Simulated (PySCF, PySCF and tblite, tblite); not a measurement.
# C₃H₂BrN₃Se: a path driven as rotation about a bond, and NMR exchange

Aim: the barrier and rate of rotation about a bond in C₃H₂BrN₃Se (`C=Nc1nnc(Br)[se]1`), and what it does to NMR lines.

Computed with tblite 0.8.0 (tight binding) and PySCF 2.14.0 (DFT, with response routines of our own); each step states its level. Atoms count from 0 throughout.

## (1) The molecule as given

10 atoms, charge 0, multiplicity 1; geometry from: force field or distance geometry start.

Bonds of the start (Å): C0–H8 1.08, C0–H9 1.11, C0–N1 1.27, C2–N3 1.28, C2–Se7 2.02, C5–Br6 1.89, C5–Se7 1.98, N1–C2 1.43, N3–N4 1.25, N4–C5 1.28.

## (2) GFN2-xTB relaxation, start minimum

The job: settings as JSON, then the geometry in Å.

```
{"job": {"xc": "GFN2-xTB", "basis": "xTB", "kind": "relax"}, "charge": 0, "multiplicity": 1}
C     -2.533000     0.105500     0.000500
N     -1.615000    -0.574200     0.565400
C     -0.222100    -0.363500     0.321500
N      0.440000    -0.438000    -0.776300
N      1.659700    -0.242400    -0.931600
C      2.519700     0.106000    -0.052300
Br     4.373500     0.442600    -0.200600
Se     1.315200     0.185600     1.515900
H     -2.337800     0.895100    -0.713300
H     -3.591300    -0.112000     0.248300
```

Command:

```bash
> OMP_NUM_THREADS=1 python ens_run.py task.json out
```

One launch serves the whole session.

The log of the run:

```text
step      E/eV     max force
  0    -635.43932    4.336
  1    -635.95095    1.929
  2    -636.25683    1.514
  3    -636.51336    1.597
  4    -636.64212    1.362
  5    -636.75403    1.238
  6    -636.80952    0.799
  7    -636.84513    0.662
  8    -636.86432    0.471
  9    -636.87896    0.292
 10    -636.88697    0.268
 11    -636.89241    0.220
 12    -636.89565    0.176
 13    -636.89860    0.178
 14    -636.90194    0.191
 15    -636.90551    0.198
 16    -636.90786    0.120
 17    -636.90912    0.099
 18    -636.91030    0.100
 19    -636.91189    0.145
 20    -636.91385    0.161
 21    -636.91596    0.153
 22    -636.91799    0.115
 23    -636.91973    0.119
 24    -636.92096    0.113
 25    -636.92167    0.061
 26    -636.92208    0.049
 27    -636.92243    0.061
 28    -636.92288    0.084
 29    -636.92347    0.086
 30    -636.92420    0.087
 31    -636.92501    0.092
 32    -636.92577    0.073
 33    -636.92628    0.047
 34    -636.92656    0.037
 35    -636.92680    0.042
 36    -636.92705    0.051
 37    -636.92729    0.046
 38    -636.92751    0.044
 39    -636.92772    0.051
 40    -636.92796    0.057
 41    -636.92826    0.050
 42    -636.92863    0.055
 43    -636.92905    0.057
 44    -636.92948    0.063
 45    -636.92986    0.053
 46    -636.93011    0.039
 47    -636.93026    0.039
 48    -636.93034    0.025
 49    -636.93038    0.014
 50    -636.93040    0.012
 51    -636.93042    0.014
 52    -636.93044    0.013
 53    -636.93046    0.019
 54    -636.93050    0.020
 55    -636.93053    0.022
 56    -636.93059    0.025
 57    -636.93067    0.030
 58    -636.93079    0.039
 59    -636.93091    0.035
 60    -636.93099    0.029
 61    -636.93102    0.016
 62    -636.93104    0.010
 63    -636.93105    0.005
 64    -636.93105    0.001
```

The energy fell by 1.492 eV, and the atoms moved 0.27 Å (root mean square).

## (3) Relaxed scan, rotation

The job: settings as JSON, then the geometry in Å.

```
{"job": {"xc": "GFN2-xTB", "basis": "xTB", "coordinate": [["t", [8, 0, 1, 2], 0.5], ["t", [9, 0, 1, 2], 0.5]], "kind": "drive"}, "charge": 0, "multiplicity": 1}
C     -2.407222     0.055321     0.021223
N     -1.387440    -0.313891     0.664365
C     -0.116930    -0.131450     0.258741
N      0.335311    -0.253500    -0.946161
N      1.633550    -0.163481    -1.090740
C      2.299978     0.039399    -0.015850
Br     4.149088     0.217931    -0.017269
Se     1.244361     0.132585     1.583614
H     -2.367028     0.637936    -0.897762
H     -3.374784    -0.216195     0.417312
```

The log of the run:

```text
point  coordinate     E/eV
  0     99.100     -636.87900
  1    113.200     -636.72407
  2    129.100     -636.65421
  3    145.000     -636.59434
  4    160.100     -636.59233
  5    174.900     -636.59251
  6    190.100     -636.59225
  7    205.100     -636.59272
  8    220.400     -636.60012
  9    236.400     -636.70524
 10    251.100     -636.84679
 11    265.300     -636.92369
```

The highest point is number 6, 6.6 kcal/mol above the first.

## (4) Nudged elastic band, leg 1

Changed since step 3:

```diff
@@ -1,2 +1,2 @@
-{"job": {"xc": "GFN2-xTB", "basis": "xTB", "coordinate": [["t", [8, 0, 1, 2], 0.5], ["t", [9, 0, 1, 2], 0.5]], "kind": "drive"}, "charge": 0, "multiplicity": 1}
+{"job": {"xc": "GFN2-xTB", "basis": "xTB", "kind": "neb"}, "charge": 0, "multiplicity": 1}
 C     -2.407222     0.055321     0.021223
```

The log of the run:

```text
image   E - E0 / eV
  0       0.0000
  1       0.0383
  2       0.1261
  3       0.3388
  4       0.0415
  5       0.0689
  6       0.0006
```

The highest point is number 3, 7.8 kcal/mol above the first.

## (5) Saddle search, leg 1

The job: settings as JSON, then the geometry in Å.

```
{"job": {"xc": "GFN2-xTB", "basis": "xTB", "kind": "saddle"}, "charge": 0, "multiplicity": 1}
C     -2.563279     0.129266     0.147882
N     -1.340032     0.034043    -0.019490
C     -0.062838    -0.056090    -0.134358
N      0.597719    -0.586277    -1.115768
N      1.906460    -0.566802    -1.008722
C      2.398648    -0.035307     0.031261
Br     4.223135     0.062898     0.373816
Se     1.081331     0.672959     1.286380
H     -3.107600     1.009874    -0.188549
H     -3.133542    -0.664563     0.627546
```

The log of the run:

```text
step      E/eV     max force
  0    -636.59221   0.0399
  1    -636.59258   0.0086
  2    -636.59259   0.0000
lowest wavenumbers (cm-1): -301.4 71.6 99.4 152.8 210.3 255.9
```

Point group Cs; 1 imaginary mode, 301i cm⁻¹, carried by N1, C0. It was not shown to link both ends.

At the saddle the angle C0–N1–C2 (178°) is nearly straight.

## (6) Saddle search, leg 1

The job: settings as JSON, then the geometry in Å.

```
{"job": {"xc": "GFN2-xTB", "basis": "xTB", "kind": "saddle"}, "charge": 0, "multiplicity": 1}
C     -2.563077     0.106074     0.148891
N     -1.340568     0.022163    -0.028594
C     -0.062390    -0.048814    -0.146710
N      0.608507    -0.486410    -1.165346
N      1.916537    -0.468889    -1.046975
C      2.397048    -0.028172     0.039812
Br     4.218123     0.065439     0.398698
Se     1.067375     0.550765     1.346111
H     -3.115717     0.995045    -0.150416
H     -3.125839    -0.707200     0.604528
```

The log of the run:

```text
step      E/eV     max force
  0    -636.59225   0.0215
  1    -636.59258   0.0108
  2    -636.59259   0.0000
lowest wavenumbers (cm-1): -301.4 71.6 99.5 152.8 210.4 255.9
```

Point group Cs; 1 imaginary mode, 301i cm⁻¹, carried by N1, C0. It was not shown to link both ends.

At the saddle the angle C0–N1–C2 (178°) is nearly straight.

## (7) Shieldings, start: PBE0/pcSseg-1

The job: settings as JSON, then the geometry in Å.

```
{"job": {"kind": "nmr", "xc": "PBE0", "basis": "pcSseg-1", "pop": false}, "charge": 0, "multiplicity": 1}
C     -2.407222     0.055321     0.021223
N     -1.387440    -0.313891     0.664365
C     -0.116930    -0.131450     0.258741
N      0.335311    -0.253500    -0.946161
N      1.633550    -0.163481    -1.090740
C      2.299978     0.039399    -0.015850
Br     4.149088     0.217931    -0.017269
Se     1.244361     0.132585     1.583614
H     -2.367028     0.637936    -0.897762
H     -3.374784    -0.216195     0.417312
```

The log of the run:

```text
coarse grid: 50512 points
cycle   1  E = -5253.8797271286  dE = -5.669e-01  |g| = 1.044e+00  |ddm| = 3.668e+00
cycle   2  E = -5253.7729075281  dE =  1.068e-01  |g| = 9.960e-01  |ddm| = 1.131e+00
cycle   3  E = -5253.8744256167  dE = -1.015e-01  |g| = 5.466e-01  |ddm| = 1.188e+00
cycle   4  E = -5253.9418525499  dE = -6.743e-02  |g| = 1.206e-01  |ddm| = 5.432e-01
cycle   5  E = -5253.9445988467  dE = -2.746e-03  |g| = 5.176e-02  |ddm| = 1.504e-01
cycle   6  E = -5253.9451805871  dE = -5.817e-04  |g| = 1.433e-02  |ddm| = 5.386e-02
cycle   7  E = -5253.9452178204  dE = -3.723e-05  |g| = 6.903e-03  |ddm| = 1.763e-02
cycle   8  E = -5253.9452291622  dE = -1.134e-05  |g| = 1.173e-03  |ddm| = 6.569e-03
cycle   9  E = -5253.9452294568  dE = -2.945e-07  |g| = 4.202e-04  |ddm| = 1.570e-03
final grid: 103496 points
cycle  10  E = -5253.9452346566  dE =  5.686e-08  |g| = 6.749e-04  |ddm| = 1.263e-03
cycle  11  E = -5253.9452343874  dE =  2.692e-07  |g| = 1.231e-03  |ddm| = 1.881e-03
cycle  12  E = -5253.9452347651  dE = -3.777e-07  |g| = 1.463e-04  |ddm| = 1.264e-03
cycle  13  E = -5253.9452347696  dE = -4.478e-09  |g| = 3.256e-05  |ddm| = 1.337e-04
cycle  14  E = -5253.9452347698  dE = -2.256e-10  |g| = 6.472e-06  |ddm| = 3.120e-05
converged SCF energy = -5253.9452347698

GIAO shielding tensors (ppm)
atom      isotropic    diamagn.    paramagn.     s11        s22        s33       span
  0 C       27.447     253.713    -226.266    -49.875     -2.889    135.104    184.979
  1 N     -110.247     328.276    -438.522   -411.140   -134.879    215.280    626.420
  2 C        0.754     252.585    -251.831    -38.193      1.869     38.587     76.780
  3 N      -97.651     325.670    -423.321   -363.729    -31.394    102.169    465.898
  4 N     -138.165     323.994    -462.158   -423.305    -83.728     92.539    515.844
  5 C       14.466     254.893    -240.427    -58.075     40.900     60.572    118.647
  6 Br    1880.220    3118.691   -1238.471   1199.938   1633.825   2806.898   1606.960
  7 Se     981.113    2996.257   -2015.144     84.495   1250.727   1608.116   1523.620
  8 H       23.618      30.246      -6.628     20.908     23.037     26.910      6.002
  9 H       24.300      27.928      -3.627     22.725     24.323     25.853      3.128
```

Run time: 26 s. Hardware: 1 thread of Arm Neoverse V2, shared host; peak memory 1 GiB.

This run: HOMO -7.35 eV, LUMO -2.42 eV; dipole 2.90 D.

[end of part 1 of 2]
